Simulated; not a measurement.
# MgZrC: one candidate of a structure search, part 2 of 2

Where does this trial cell of MgZrC go when cell and atoms are let free?

DFT PBE, scalar-relativistic, plane waves, PAW. Earlier steps stand in the parts before.

### Step 4. Spin check on a coarse mesh

File input.yaml:

```yaml
crystal:
  lattice:
    - [3.2086233369, 0.0, 0.0]
    - [0.0, 3.2086233369, 0.0]
    - [0.0, 0.0, 6.2479683334]
  atoms:
    - { symbol: Mg, position: [0.0, 0.0, 0.5] }
    - { symbol: Zr, position: [0.0, 0.0, 0.0], spin: 1.0 }
    - { symbol: C, position: [0.5, 0.5, 0.0] }
basis:
  ecutwfc: 420
kpoints:
  mp_grid: { grid: [6, 6, 4] }
hamiltonian:
  xc: pbe
scf:
  occupations: { method: gaussian, width: 0.1 }
  lower_state_search: "off"
output:
  forces: true
  stress: true
  eigenvalues: true
  populations: true
magnetization:
  spin_polarized: true
```

Command:

```sh
dft run input.yaml --threads 1 --pin off --max-ram 2048MiB --backend cpu --events-out ev --progress --plain --runs-dir out
```

The program printed:

```text
[... 53 lines left out ...]
SCF 1 converged in 17 iterations: F = -6357.530617 eV  dr2 = 1.31e-10
SCF converged after 17 iterations
Magnetization: -0.0000 μB (13.0000 up, 13.0000 down)
Absolute magnetization: 0.0000 μB (∫|ρ↑−ρ↓|, with the PAW one-centre terms)
Spin contamination: 0.0000 ħ² per cell (⟨S²⟩ above its minimum at these occupations)
Per-site moments (μB) at R_I (Å): [(5.069003484265343e-7, 1.2886434687637502), (2.9764751956472356e-7, 0.935896219415602), (-3.163890781196886e-6, 0.935896219415602)]
Free energy (F): -6357.530617 eV
Harris-Foulkes:  -6357.530617 eV  (|F-HF|=6.37e-12)
Internal energy: -6357.521761 eV  (E = F + TS)
E sigma→0 (E₀):  -6357.526189 eV
Entropy (-TS):   -0.008855 eV (-2.952 meV/atom)
Fermi energy:    7.061654 eV
--- Per-component energies (eV) ---
  E_band       = -509.927987
  E_kinetic    = 492.353309
  E_local      = -2697.008551  (includes V_loc(G=0)·N_el)
  E_nonlocal   = 202.305681
  E_hartree    = 946.356900
  E_xc         = -236.722489
  E_vxc        = -285.192863  (∫ρ·V_xc dr)
  E_paw        = -3345.226584  (= ΣΔE_a)
  E_vpaw       = -115.099707  (= ΣTr[D̂ρ^β])
  E_aug_tail   = 0.000021  (compensation charges beyond the density's cutoff)
  E_ewald      = -1719.580048
  E_smearing   = -0.008855  (= −TS)
  E_closure    = -0.000000  (closes the sum)
  Σ components = -6357.530617   (vs F -6357.530617, Δ=0.00e0)
--- Forces (eV/Å), atoms counted from 1 ---
  atom   1  Mg     0.00000000    -0.00000000     0.00000000
  atom   2  Zr    -0.00000000     0.00000000     0.00000000
  atom   3  C      0.00000000    -0.00000000    -0.00000000
  max |Σ_I F_I| component: 9.95e-29 eV/Å
--- Stress (GPa, compression-positive) ---
        0.177009      -0.000000      -0.000000
       -0.000000       0.177009      -0.000000
       -0.000000      -0.000000       0.003533
  P = ⅓ Tr σ = 0.1192 GPa (1.192 kbar)
--- Band table (eV; the first three rows and the last of 60) ---
  k-point 0 ↑: bands = ["-69.1180", "-40.9141", "-35.8738", "-35.8738", "-35.8699", "-19.2956", "-18.6096", "-18.6096", "-2.7754", "2.6874", "4.9435", "6.8379", "8.5029", "8.5029", "9.3503", "10.4496", "10.4789", "10.4789"]
  k-point 1 ↑: bands = ["-69.1180", "-40.9141", "-35.8738", "-35.8738", "-35.8698", "-19.2961", "-18.6096", "-18.6096", "-2.7616", "2.5872", "5.2625", "6.8417", "8.1485", "8.5048", "8.5048", "10.4573", "10.4573", "11.3653"]
  k-point 2 ↑: bands = ["-69.1180", "-40.9142", "-35.8738", "-35.8738", "-35.8698", "-19.2966", "-18.6096", "-18.6096", "-2.7476", "2.4973", "5.7095", "6.8455", "7.3097", "8.5068", "8.5068", "10.4362", "10.4362", "11.3655"]
  k-point 29 ↓: bands = ["-69.1163", "-40.8140", "-35.8874", "-35.8874", "-35.8672", "-19.1821", "-19.1001", "-19.1001", "-2.0975", "6.8412", "6.8412", "7.2578", "7.2578", "7.3754", "8.4946", "9.9523", "10.8313", "10.8313"]
--- Löwdin populations: 3 sites ---
  site symbol       q [e]    m [muB]
     0     Mg      9.3483     0.0000
     1     Zr     11.5729     0.0000
     2      C      4.8299    -0.0000
  spilling = 0.009575 (of n_electrons = 26.000000)
```

Wall time 8.2 s (1 thread of Arm Neoverse V1, shared host); peak memory 0.35 GiB.

Per atom:

| atom | Löwdin electrons |
| --- | --- |
| Mg1 | 9.35 |
| Zr2 | 11.57 |
| C3 | 4.83 |

The Löwdin counts miss 0.25 of the 26 electrons, which the atomic orbitals do not span, so they are no charges.

The same cell is solved with trial moments on Zr. The largest site moment that stays is 0.00 μB and the cell's total 0.00 μB. The workflow keeps spin only above 0.25 μB on a site, so the next run goes without spin.

### Step 5. Relaxation on the finer mesh

The end of the coarse run is made exact in the group found at a tolerance of 0.06 Å and reduced to its primitive cell.

File input.yaml:

```yaml
crystal:
  lattice:
    - [3.2086233369, 0.0, 0.0]
    - [0.0, 3.2086233369, 0.0]
    - [0.0, 0.0, 6.2479683334]
  atoms:
    - { symbol: Mg, position: [0.0, 0.0, 0.5] }
    - { symbol: Zr, position: [0.0, 0.0, 0.0] }
    - { symbol: C, position: [0.5, 0.5, 0.0] }
basis:
  ecutwfc: 420
kpoints:
  mp_grid: { grid: [14, 14, 8] }
hamiltonian:
  xc: pbe
scf:
  occupations: { method: gaussian, width: 0.1 }
output:
  forces: true
  stress: true
  eigenvalues: true
  write_density: true
  write_potential: true
  elf: true
  volumetric_format: npy
relax:
  adjacent_minimum: "off"
  f_tol: 0.01
  max_steps: 80
  cell: { stress_tol: 0.05 }
```

Command:

```sh
dft run input.yaml --threads 1 --pin off --max-ram 2048MiB --backend cpu --events-out ev --progress --plain --runs-dir out
```

The program printed:

```text
Warning: RAYON_NUM_THREADS=1 ignored (pool sized by the plan → 1); use --threads N
[... 10 set-up lines as earlier in the session ...]
Crystal: 3 atoms, lattice volume = 64.324 Å³
Basis set: ecut = 420 eV, 1245 PW (Γ), exchange–correlation on 48×48×90 points (8 copies of the dense FFT grid, shifted against one another)
Bands: 17, of which v1, the nominal top of the filled ones, is band 13 counted from 1 (12 counted from 0)
[... 1 set-up line as earlier in the session ...]
Space group: P4/mmm (ITA 123), of the structure as read, at distance tolerance 4.0e-5 Å
k-points: 180 of 1568
[... 10 set-up lines as earlier in the session ...]
SCF iter   1: F=—  HF=-6357.537108 eV  |F-HF|=—  |Δ(HF+E_count)|=         —  Δρ=5.36e-3  dr2=2.84e-2  ethr=1.77e-3  ⟨swp⟩=5.1  Hψ=14148  notcnv=0
preconditioner: auto → Kerker (q_TF=auto, 2.346 Å⁻¹)  [metal: Δε(μ)=0.031 eV  Ē_g=5.715 eV  σ=0.100 eV  W_gap=0.18  n_scr=16 (ndim 8)  ℏωp=14.6 eV  f_vac=0.000  D(μ)=1.50/eV (n_scr^D=8)]
SCF iter   2: F=—  HF=-6357.532104 eV  |F-HF|=—  |Δ(HF+E_count)|=   5.00e-3  Δρ=2.75e-3  dr2=5.69e-3  ethr=1.09e-4  ⟨swp⟩=1.5  Hψ=4796  notcnv=0
SCF iter   3: F=—  HF=-6357.531218 eV  |F-HF|=—  |Δ(HF+E_count)|=   8.86e-4  Δρ=1.17e-3  dr2=1.91e-3  ethr=2.19e-5  ⟨swp⟩=1.9  Hψ=3932  notcnv=0
SCF iter   4: F=—  HF=-6357.530911 eV  |F-HF|=—  |Δ(HF+E_count)|=   3.07e-4  Δρ=2.79e-4  dr2=1.03e-4  ethr=7.33e-6  ⟨swp⟩=2.1  Hψ=4936  notcnv=0
SCF iter   5: F=—  HF=-6357.530894 eV  |F-HF|=—  |Δ(HF+E_count)|=   1.69e-5  Δρ=6.07e-5  dr2=5.22e-6  ethr=3.97e-7  ⟨swp⟩=1.9  Hψ=3292  notcnv=0
SCF iter   6: F=—  HF=-6357.530899 eV  |F-HF|=—  |Δ(HF+E_count)|=   4.50e-6  Δρ=2.65e-5  dr2=4.47e-7  ethr=2.01e-8  ⟨swp⟩=2.0  Hψ=5205  notcnv=0
SCF iter   7: F=-6357.530899 eV  HF=-6357.530899 eV  |F-HF|=8.12e-9  |Δ(HF+E_count)|=   9.18e-8  Δρ=8.44e-6  dr2=5.52e-8  ethr=3.85e-10  ⟨swp⟩=8.7  Hψ=20841  notcnv=0
SCF 1 converged in 7 iterations: F = -6357.530899 eV  dr2 = 5.52e-8
relax step   1: F+E_penalty+E_count = -6357.53089865 eV  Δ(F+E_penalty+E_count) = +0.000e0 eV  max|allowed force component| = 4.773e-28 eV/Å  Δτ_max = 0.0000 Å  P = -0.132 GPa  Ω = 64.324 Å³  (7 SCF iters, dr2 threshold 1.00e-7 eV, accepted)
Crystal: 3 atoms, lattice volume = 64.237 Å³
[... 2 set-up lines as earlier in the session ...]
iter 1 solved again at ethr=8.85e-7 eV; its pass at ethr=3.10e-3 eV (dr2=2.30e-4 eV) is discarded
SCF iter   1: F=—  HF=-6357.531050 eV  |F-HF|=—  |Δ(HF+E_count)|=         —  Δρ=4.35e-4  dr2=2.39e-4  ethr=8.85e-7  ⟨swp⟩=2.7  Hψ=18605  notcnv=0
preconditioner: auto → Kerker (q_TF=auto, 2.347 Å⁻¹)  [metal: Δε(μ)=0.001 eV  Ē_g=5.674 eV  σ=0.100 eV  W_gap=0.00  n_scr=16 (ndim 8)  ℏωp=14.7 eV  f_vac=0.000  D(μ)=1.60/eV (n_scr^D=8)]
SCF iter   2: F=—  HF=-6357.531011 eV  |F-HF|=—  |Δ(HF+E_count)|=   3.88e-5  Δρ=1.10e-4  dr2=1.17e-5  ethr=8.85e-7  ⟨swp⟩=2.0  Hψ=3853  notcnv=0
SCF iter   3: F=—  HF=-6357.531014 eV  |F-HF|=—  |Δ(HF+E_count)|=   3.56e-6  Δρ=6.33e-5  dr2=4.96e-6  ethr=4.50e-8  ⟨swp⟩=2.2  Hψ=4177  notcnv=0
SCF iter   4: F=-6357.531013 eV  HF=-6357.531013 eV  |F-HF|=3.05e-8  |Δ(HF+E_count)|=   1.33e-6  Δρ=1.12e-5  dr2=1.22e-7  ethr=4.91e-10  ⟨swp⟩=6.7  Hψ=20335  notcnv=0
SCF 2 converged in 4 iterations: F = -6357.531013 eV  dr2 = 1.22e-7
relax step   2: F+E_penalty+E_count = -6357.53101300 eV  Δ(F+E_penalty+E_count) = -1.144e-4 eV  max|allowed force component| = 1.200e-30 eV/Å  Δτ_max = 0.0000 Å  P = +0.079 GPa  Ω = 64.237 Å³  energy of the carried Pulay correction = +4.462e-5 eV  (4 SCF iters, dr2 threshold 1.28e-7 eV, accepted)
Crystal: 3 atoms, lattice volume = 64.312 Å³
iter 1 solved again at ethr=2.19e-7 eV; its pass at ethr=3.10e-3 eV (dr2=5.69e-5 eV) is discarded
SCF iter   1: F=—  HF=-6357.531002 eV  |F-HF|=—  |Δ(HF+E_count)|=         —  Δρ=1.39e-4  dr2=5.44e-5  ethr=2.19e-7  ⟨swp⟩=2.3  Hψ=18329  notcnv=0
preconditioner: auto → Kerker (q_TF=auto, 2.346 Å⁻¹)  [metal: Δε(μ)=0.014 eV  Ē_g=5.666 eV  σ=0.100 eV  W_gap=0.08  n_scr=16 (ndim 8)  ℏωp=14.6 eV  f_vac=0.000  D(μ)=1.60/eV (n_scr^D=8)]
SCF iter   2: F=—  HF=-6357.531002 eV  |F-HF|=—  |Δ(HF+E_count)|=   4.75e-7  Δρ=6.74e-5  dr2=1.71e-5  ethr=2.09e-7  ⟨swp⟩=1.0  Hψ=3064  notcnv=0
SCF iter   3: F=—  HF=-6357.530998 eV  |F-HF|=—  |Δ(HF+E_count)|=   4.01e-6  Δρ=4.61e-5  dr2=4.84e-6  ethr=6.56e-8  ⟨swp⟩=2.0  Hψ=3741  notcnv=0
SCF iter   4: F=—  HF=-6357.530997 eV  |F-HF|=—  |Δ(HF+E_count)|=   8.15e-7  Δρ=1.28e-5  dr2=2.35e-7  ethr=1.86e-8  ⟨swp⟩=2.0  Hψ=3597  notcnv=0
SCF iter   5: F=-6357.530997 eV  HF=-6357.530997 eV  |F-HF|=1.36e-9  |Δ(HF+E_count)|=   7.12e-8  Δρ=3.16e-6  dr2=7.70e-9  ethr=6.92e-11  ⟨swp⟩=6.1  Hψ=18762  notcnv=0
SCF 3 converged in 5 iterations: F = -6357.530997 eV  dr2 = 7.70e-9
relax step   3: F+E_penalty+E_count = -6357.53099667 eV  Δ(F+E_penalty+E_count) = +1.633e-5 eV  max|allowed force component| = 8.037e-30 eV/Å  Δτ_max = 0.0000 Å  P = +0.010 GPa  Ω = 64.312 Å³  energy of the carried Pulay correction = +8.113e-6 eV  (5 SCF iters, dr2 threshold 1.80e-8 eV, accepted)
Initial wavefunctions: pseudopotential atomic-orbital guess (no wavefunctions were taken with the density)
iter 1 solved again at ethr=2.32e-8 eV; its pass at ethr=3.10e-3 eV (dr2=6.03e-6 eV) is discarded
SCF iter   1: F=—  HF=-6357.530987 eV  |F-HF|=—  |Δ(HF+E_count)|=         —  Δρ=7.21e-6  dr2=8.71e-9  ethr=2.32e-8  ⟨swp⟩=3.8  Hψ=23674  notcnv=0
preconditioner: auto → Kerker (q_TF=auto, 2.346 Å⁻¹)  [metal: Δε(μ)=0.010 eV  Ē_g=5.667 eV  σ=0.100 eV  W_gap=0.06  n_scr=16 (ndim 8)  ℏωp=14.6 eV  f_vac=0.000  D(μ)=1.60/eV (n_scr^D=8)]
SCF iter   2: F=—  HF=-6357.530992 eV  |F-HF|=—  |Δ(HF+E_count)|=   4.62e-6  Δρ=3.94e-6  dr2=4.22e-9  ethr=3.35e-11  ⟨swp⟩=2.6  Hψ=5665  notcnv=0
SCF iter   3: F=—  HF=-6357.530992 eV  |F-HF|=—  |Δ(HF+E_count)|=   5.41e-8  Δρ=9.55e-7  dr2=6.19e-10  ethr=1.62e-11  ⟨swp⟩=2.8  Hψ=5397  notcnv=0
SCF iter   4: F=—  HF=-6357.530992 eV  |F-HF|=—  |Δ(HF+E_count)|=  8.26e-10  Δρ=6.07e-7  dr2=2.22e-10  ethr=2.38e-12  ⟨swp⟩=1.4  Hψ=3779  notcnv=0
SCF iter   5: F=-6357.530992 eV  HF=-6357.530992 eV  |F-HF|=1.00e-11  |Δ(HF+E_count)|=   1.26e-9  Δρ=9.18e-8  dr2=1.23e-11  ethr=1.00e-12  ⟨swp⟩=4.7  Hψ=14308  notcnv=0
SCF 4 converged in 5 iterations: F = -6357.530992 eV  dr2 = 1.23e-11
relax step   4: F+E_penalty+E_count = -6357.53099180 eV  Δ(F+E_penalty+E_count) = +4.870e-6 eV  max|allowed force component| = 1.315e-30 eV/Å  Δτ_max = 0.0000 Å  P = +0.010 GPa  Ω = 64.312 Å³  stress off target by 1.93e-2 GPa  SCF on the basis re-selected at this cell (its energy is not comparable with the rows above)  (5 SCF iters)
basis re-selected at this cell: Δ(F+E_penalty+E_count) = +4.870e-6 eV, ΔP = -0.000 GPa vs the last step (what re-selecting the basis moved, of the pressure what is left beyond the Pulay correction that the steps carried, after the strain that the cell walked since its last selection, with what the two solves' SCF thresholds leave and, on support functions, any second-order correction that the steps lacked; it is no measure of the basis error at this ecutwfc). This SCF's stress stands 1.93e-2 GPa from its target on what of the cell is left free (relax.cell.stress_tol is 5.00e-2 GPa) and its largest allowed force component is 1.31e-30 eV/Å (relax.f_tol is 1.00e-2 eV/Å): within both
SCF converged after 5 iterations
Free energy (F): -6357.530992 eV
Harris-Foulkes:  -6357.530992 eV  (|F-HF|=1.00e-11)
Internal energy: -6357.522982 eV  (E = F + TS)
E sigma→0 (E₀):  -6357.526987 eV
Entropy (-TS):   -0.008010 eV (-2.670 meV/atom)
Fermi energy:    7.249877 eV
--- Per-component energies (eV) ---
  E_band       = -510.173039
  E_kinetic    = 492.322024
  E_local      = -2697.733308  (includes V_loc(G=0)·N_el)
  E_nonlocal   = 202.302227
  E_hartree    = 946.612329
  E_xc         = -236.715040
  E_vxc        = -285.185295  (∫ρ·V_xc dr)
  E_paw        = -3345.228331  (= ΣΔE_a)
  E_vpaw       = -115.103386  (= ΣTr[D̂ρ^β])
  E_aug_tail   = 0.000020  (compensation charges beyond the density's cutoff)
  E_ewald      = -1719.082902
  E_smearing   = -0.008010  (= −TS)
  E_closure    = -0.000000  (closes the sum)
  Σ components = -6357.530992   (vs F -6357.530992, Δ=0.00e0)
--- Forces (eV/Å), atoms counted from 1 ---
  atom   1  Mg     0.00000000     0.00000000     0.00000000
  atom   2  Zr     0.00000000     0.00000000     0.00000000
  atom   3  C      0.00000000    -0.00000000     0.00000000
  max |Σ_I F_I| component: 1.97e-30 eV/Å
--- Stress (GPa, compression-positive) ---
        0.005143      -0.000000      -0.000000
       -0.000000       0.005143       0.000000
       -0.000000       0.000000       0.019321
  P = ⅓ Tr σ = 0.0099 GPa (0.099 kbar)
--- Band table (eV; the first three rows and the last of 180) ---
  k-point 0: bands = ["-69.1382", "-40.9162", "-35.8924", "-35.8924", "-35.8924", "-19.2979", "-18.6111", "-18.6111", "-2.7870", "2.6819", "4.9415", "6.8270", "8.4960", "8.4960", "9.3357", "10.4352", "10.4824"]
  k-point 1: bands = ["-69.1382", "-40.9162", "-35.8924", "-35.8924", "-35.8924", "-19.2981", "-18.6111", "-18.6111", "-2.7831", "2.6518", "5.0281", "6.8281", "8.4965", "8.4965", "8.8453", "10.4761", "10.4761"]
  k-point 2: bands = ["-69.1382", "-40.9162", "-35.8924", "-35.8924", "-35.8923", "-19.2985", "-18.6111", "-18.6111", "-2.7735", "2.5833", "5.2586", "6.8307", "8.1358", "8.4978", "8.4978", "10.4612", "10.4612"]
  k-point 179: bands = ["-69.1365", "-40.8151", "-35.9061", "-35.9061", "-35.8896", "-19.1834", "-19.1053", "-19.1053", "-2.1121", "6.8391", "6.8391", "7.2607", "7.2607", "7.3806", "8.5016", "9.9601", "10.8221"]
--- Relaxed structure (3 steps of the walk, 3 accepted, 1 SCFs on fresh bases) ---
  F+E_penalty+E_count = -6357.53099180 eV   max|allowed force component| = 1.315e-30 eV/Å   (the final SCF, on the basis selected at the relaxed cell)
  cell:  # Å, volume = 64.3123 Å³
    - [3.2061089801665643, 6.024585326624535e-36, -1.0796056905311164e-33]
    - [-1.3254087718573976e-35, 3.2061089801665643, -1.5422938436158808e-34]
    - [-1.8019322464355905e-33, -3.0032204107259837e-34, 6.2565880952863075]
  atoms:
    - { symbol: Mg, position: [9.632687153451303e-35, 2.4228259777443484e-36, 0.5] }
    - { symbol: Zr, position: [-5.549053045801561e-35, -1.0941794738200261e-36, 2.960073333610043e-37] }
    - { symbol: C, position: [0.49999999999999994, 0.49999999999999994, 3.110585537013761e-37] }
```

It took 46 s on 1 thread of Arm Neoverse V1, shared host; peak memory 0.47 GiB.

Step by step:

```csv
step,E - E(step 1) (eV/cell),largest force component (eV/Å),pressure (GPa),volume (Å³)
1,0.0000,0.0000,-0.13,64.32
2,-0.0001,0.0000,0.08,64.24
3,-0.0001,0.0000,0.01,64.31
4,-0.0001,0.0000,0.01,64.31
```

Step 1 is the start. Step 4 repeats the geometry before it on a plane-wave basis chosen anew for that cell, so its energy need not be comparable with the rows above.

|  | before | after | change |
| --- | --- | --- | --- |
| a (Å) | 3.209 | 3.206 | -0.1 % |
| b (Å) | 3.209 | 3.206 | -0.1 % |
| c (Å) | 6.248 | 6.257 | +0.1 % |
| volume (Å³/atom) | 21.44 | 21.44 | 0.0 % |
| shortest distance (Å) | 2.269 | 2.267 | -0.1 % |
| space group (0.01 Å) | P4/mmm | P4/mmm | same |

The run keeps the 16 symmetry operations of the start, so it could not have lowered the symmetry.

Density in a lattice plane of the grid's cell (edges 3.21 and 6.26 Å, at 0.000 of the third edge), which holds Mg and Zr.

Values in e/Å³, 12 rows by 6 columns:
```
 3.53  1.83  0.27  0.17  0.27  1.83
 0.51  0.25  0.10  0.09  0.10  0.25
 0.12  0.10  0.07  0.06  0.07  0.10
 0.14  0.11  0.07  0.06  0.07  0.11
 4.60  0.55  0.09  0.07  0.09  0.55
31.42  3.81  0.11  0.08  0.11  3.81
 4.60  0.55  0.09  0.07  0.09  0.55
 0.14  0.11  0.07  0.06  0.07  0.11
 0.12  0.10  0.07  0.06  0.07  0.10
 0.51  0.25  0.10  0.09  0.10  0.25
 3.53  1.83  0.27  0.17  0.27  1.83
 2.66  3.52  0.49  0.22  0.49  3.52
```
Columns run along the first of these edges and rows up along the second, over one cell in 6 and 12 even steps from the bottom left corner. Atoms in the plane (fractional): Mg at (0.00, 0.50), Zr at (1.00, 0.00).

ELF in the same plane.

Ten even steps from '0' (0.00) to '9' (0.82):
```
579622322697
998311211389
763111211136
221112221112
433333333333
556554445565
112455555421
331146664113
443126762134
234115751143
443126762134
331146664113
112455555421
556554445565
433333333333
221112221112
763111211136
998311211389
579622322697
049722322794
```
Columns run along the first of these edges and rows up along the second, over one cell in 12 and 20 even steps from the bottom left corner. Atoms in the plane (fractional): Mg at (0.00, 0.50), Zr at (1.00, 0.00).

Both are smooth fields of the valence electrons: close to the nuclei they are not physical.

Maxima of ELF outside the ion cores: 0.85 beside C, off the lines to its neighbours, 0.7 Å from C; 0.61 on the Mg–Mg line, 1.5 Å from Mg; 0.53 beside Mg, off the lines to its neighbours, 1.4 Å from Mg.

### Step 6. Outcome

What follows sums up all 2 parts. Changes of volume or cell count from the first structure of part 1.

| quantity | value |
| --- | --- |
| symmetry at the end (tolerance 0.05 Å) | space group P4/mmm (No. 123) |
| conventional cell | a = 3.206 Å, b = 3.206 Å, c = 6.257 Å, α = 90.00°, β = 90.00°, γ = 90.00° |
| volume | 21.44 Å³/atom |
| energy over the elements | +0.35 eV/atom |
| gap on the mesh | none (metal) |

**Reading.** The space group P4/mmm (No. 123) is kept, and the volume per atom grows by 14.3 % from the first guess. With a positive formation energy it can't be a ground state. No finished test with a distortion of lower symmetry is shown, so the end may be a saddle point. Other magnetic orders were not searched.
